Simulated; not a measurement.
# C6H10O2 (methylacetylacetone): CCSDT(Q)/B/STO-3G (sfX2C, paw set gaussian, start density atoms)

What is the energy change on altering one bond length of C6H10O2 (methylacetylacetone) at CCSDT(Q)/B/STO-3G (sfX2C, paw set gaussian, start density atoms)? 

Program for the calculation: unnamed code.

1 further run of the same task is left out (for a known fault of the program).

## (1) The system as given

The species is C6H10O2 (18 atoms), meant as a singlet with charge 0. SMILES: `CC(=O)C(C)C(C)=O`. The coordinates come from a PBE0-D4/def2-TZVP relaxation. This is one conformer, not always the lowest.

Some bond lengths: C1–C2 1.500 Å, C2–O3 1.206 Å, C2–C4 1.531 Å, C4–C5 1.518 Å, C4–C6 1.531 Å, C6–C7 1.498 Å, C6–O8 1.205 Å, C1–H9 1.093 Å, C1–H10 1.088 Å, C1–H11 1.093 Å, C4–H12 1.093 Å, C5–H13 1.092 Å, C5–H14 1.092 Å, C5–H15 1.090 Å, C7–H16 1.088 Å, C7–H17 1.093 Å. Some angles: C1–C2–O3 122.5°, C1–C2–C4 117.2°, O3–C2–C4 120.2°, C2–C4–C5 114.5°, C2–C4–C6 105.2°, C5–C4–C6 111.7°, C4–C6–C7 115.8°, C4–C6–O8 121.0°, C7–C6–O8 123.2°, C2–C1–H9 110.2°.

## (2) A single-point energy at CCSDT(Q)/B/STO-3G (sfX2C, paw set gaussian, start density atoms)

run.yaml

```yaml
crystal:
  periodic: [false, false, false]
  atoms:
    - symbol: C
      position_ang: [-2.064270, -0.548380, 0.405820]
    - symbol: C
      position_ang: [-0.660470, -0.569390, 0.933390]
    - symbol: O
      position_ang: [-0.283020, -1.383580, 1.738680]
    - symbol: C
      position_ang: [0.316680, 0.461920, 0.363990]
    - symbol: C
      position_ang: [-0.301010, 1.815310, 0.062890]
    - symbol: C
      position_ang: [0.897850, -0.188120, -0.894740]
    - symbol: C
      position_ang: [2.063670, -1.103420, -0.677690]
    - symbol: O
      position_ang: [0.414150, 0.017210, -1.979130]
    - symbol: H
      position_ang: [-2.057240, -0.510230, -0.686790]
    - symbol: H
      position_ang: [-2.599020, -1.428940, 0.755840]
    - symbol: H
      position_ang: [-2.580110, 0.351950, 0.750390]
    - symbol: H
      position_ang: [1.115010, 0.538790, 1.105930]
    - symbol: H
      position_ang: [0.473010, 2.519890, -0.246760]
    - symbol: H
      position_ang: [-0.797050, 2.226010, 0.944540]
    - symbol: H
      position_ang: [-1.021600, 1.745290, -0.751330]
    - symbol: H
      position_ang: [2.276980, -1.669410, -1.582530]
    - symbol: H
      position_ang: [1.867290, -1.770710, 0.165460]
    - symbol: H
      position_ang: [2.939140, -0.504170, -0.407970]
basis:
  gaussian:
    orbitals: STO-3G
output: {orbitals: {seedname: orbitals}}
accuracy: high
correlation:
  method: ccsdt_q_b
hamiltonian:
  pseudopotentials: {relativity: scalar}
magnetization:
  spin_polarized: false
```

Launch:

```
$ dft run run.yaml --threads 4 --pin off --max-ram 12180MiB --events-out events.jsonl --progress --plain --runs-dir runs
```

Log, shortened:

```text
Warning: RAYON_NUM_THREADS=4 ignored (pool sized by the plan → 4); use --threads N
Functional definition: HF
  name "HF"
[...]
1200 factors; integrals over basis functions are off by at most 2.7e-9 eV
[...]
mean field -10287.54383620 eV, -378.0602628327 hartree, gradient 2.3e-8 eV, S^2 0.000000; 0 other end points of the search recorded, 0 dependent functions left out; unrestricted orbitals would lower it
8 core orbitals not correlated: weight in the atoms' cores, before any rotation towards them, 1.000 or more for the frozen orbitals, at most 0.000 for the correlated occupied ones
reference -10287.54383620 eV, -378.0602628327 hartree; 23, 23 occupied and 19, 19 virtual orbitals, 1200 factors
second order -11.64052062 eV of doubles, -0.00000000 eV of singles
cycle   1  -13.29726281 eV  change    -1.7e0 eV  update   1.3e-1
[...]
cycle  29  -14.61661808 eV  change    1.1e-9 eV  update   3.0e-9
perturbative correction -0.01598637 eV, -0.0005874881 hartree
Total energy: -10302.17644064 eV, -378.5980011276 hartree
Relativity: scalar
```

It took 2.3 min on 4 threads of Arm Neoverse V1, shared host; peak memory 4.2 GiB.

## (3) The distorted shape, same level

run.yaml

```yaml
crystal:
  periodic: [false, false, false]
  atoms:
    - symbol: C
      position_ang: [-2.117768, -0.636474, 0.440837]
    - symbol: C
      position_ang: [-0.713968, -0.657484, 0.968407]
    - symbol: O
      position_ang: [-0.336518, -1.471674, 1.773697]
    - symbol: C
      position_ang: [0.263182, 0.373826, 0.399007]
    - symbol: C
      position_ang: [-0.354508, 1.727216, 0.097907]
    - symbol: C
      position_ang: [0.844352, -0.276214, -0.859723]
    - symbol: C
      position_ang: [2.010172, -1.191514, -0.642673]
    - symbol: O
      position_ang: [0.360652, -0.070884, -1.944113]
    - symbol: H
      position_ang: [-2.110738, -0.598324, -0.651773]
    - symbol: H
      position_ang: [-2.599020, -1.428940, 0.755840]
    - symbol: H
      position_ang: [-2.633608, 0.263856, 0.785407]
    - symbol: H
      position_ang: [1.061512, 0.450696, 1.140947]
    - symbol: H
      position_ang: [0.419512, 2.431796, -0.211743]
    - symbol: H
      position_ang: [-0.850548, 2.137916, 0.979557]
    - symbol: H
      position_ang: [-1.075098, 1.657196, -0.716313]
    - symbol: H
      position_ang: [2.223482, -1.757504, -1.547513]
    - symbol: H
      position_ang: [1.813792, -1.858804, 0.200477]
    - symbol: H
      position_ang: [2.885642, -0.592264, -0.372953]
basis:
  gaussian:
    orbitals: STO-3G
output: {orbitals: {seedname: orbitals}}
accuracy: high
correlation:
  method: ccsdt_q_b
hamiltonian:
  pseudopotentials: {relativity: scalar}
magnetization:
  spin_polarized: false
```

Launch:

```
$ dft run run.yaml --threads 4 --pin off --max-ram 12180MiB --events-out events.jsonl --progress --plain --runs-dir runs
```

Log, shortened:

```text
Warning: RAYON_NUM_THREADS=4 ignored (pool sized by the plan → 4); use --threads N
Functional definition: HF
  name "HF"
[...]
1200 factors; integrals over basis functions are off by at most 2.7e-9 eV
[...]
mean field -10287.23165829 eV, -378.0487905061 hartree, gradient 2.3e-8 eV, S^2 0.000000; 0 other end points of the search recorded, 0 dependent functions left out; unrestricted orbitals would lower it
8 core orbitals not correlated: weight in the atoms' cores, before any rotation towards them, 1.000 or more for the frozen orbitals, at most 0.000 for the correlated occupied ones
reference -10287.23165829 eV, -378.0487905061 hartree; 23, 23 occupied and 19, 19 virtual orbitals, 1200 factors
second order -11.56438985 eV of doubles, -0.00000000 eV of singles
cycle   1  -13.20530858 eV  change    -1.6e0 eV  update   1.3e-1
[...]
cycle  29  -14.51051544 eV  change    1.4e-9 eV  update   4.4e-9
perturbative correction -0.01568623 eV, -0.0005764582 hartree
Total energy: -10301.75785995 eV, -378.5826185709 hartree
Relativity: scalar
```

It took 2.3 min on 4 threads of Arm Neoverse V1, shared host; peak memory 4.2 GiB.

## (4) Results

At CCSDT(Q)/B/STO-3G (sfX2C, paw set gaussian, start density atoms), 8 core orbitals frozen:

| quantity | value |
| --- | --- |
| first shape: total energy | -378.59800 Eh |
| first shape: HOMO energy (Hartree–Fock orbitals) | -8.46 eV |
| first shape: LUMO energy (Hartree–Fock orbitals) | 7.24 eV |
| first shape: HOMO–LUMO gap (Hartree–Fock orbitals) | 15.70 eV |
| first shape: correlation energy (8 core orbitals frozen) | -537.7 mEh |
| first shape: T1 diagnostic | 0.008 |
| distorted shape: total energy | -378.58262 Eh |
| distorted shape: HOMO energy (Hartree–Fock orbitals) | -8.47 eV |
| distorted shape: LUMO energy (Hartree–Fock orbitals) | 7.24 eV |
| distorted shape: HOMO–LUMO gap (Hartree–Fock orbitals) | 15.71 eV |
| distorted shape: correlation energy (8 core orbitals frozen) | -533.8 mEh |
| distorted shape: T1 diagnostic | 0.008 |
| energy change with the C1–H10 bond shortened from 1.088 to 0.979 Å | 0.419 eV |

In words: With the C1–H10 bond shortened from 1.088 to 0.979 Å the energy rises by 0.42 eV (40.4 kJ/mol). The first shape isn't relaxed at this level, so the change isn't measured from a minimum. The minimal basis adds a large error of its own. The restricted solution (first shape) is unstable to spin breaking: an unrestricted one lies lower. The restricted solution (distorted shape) is unstable to spin breaking: an unrestricted one lies lower.
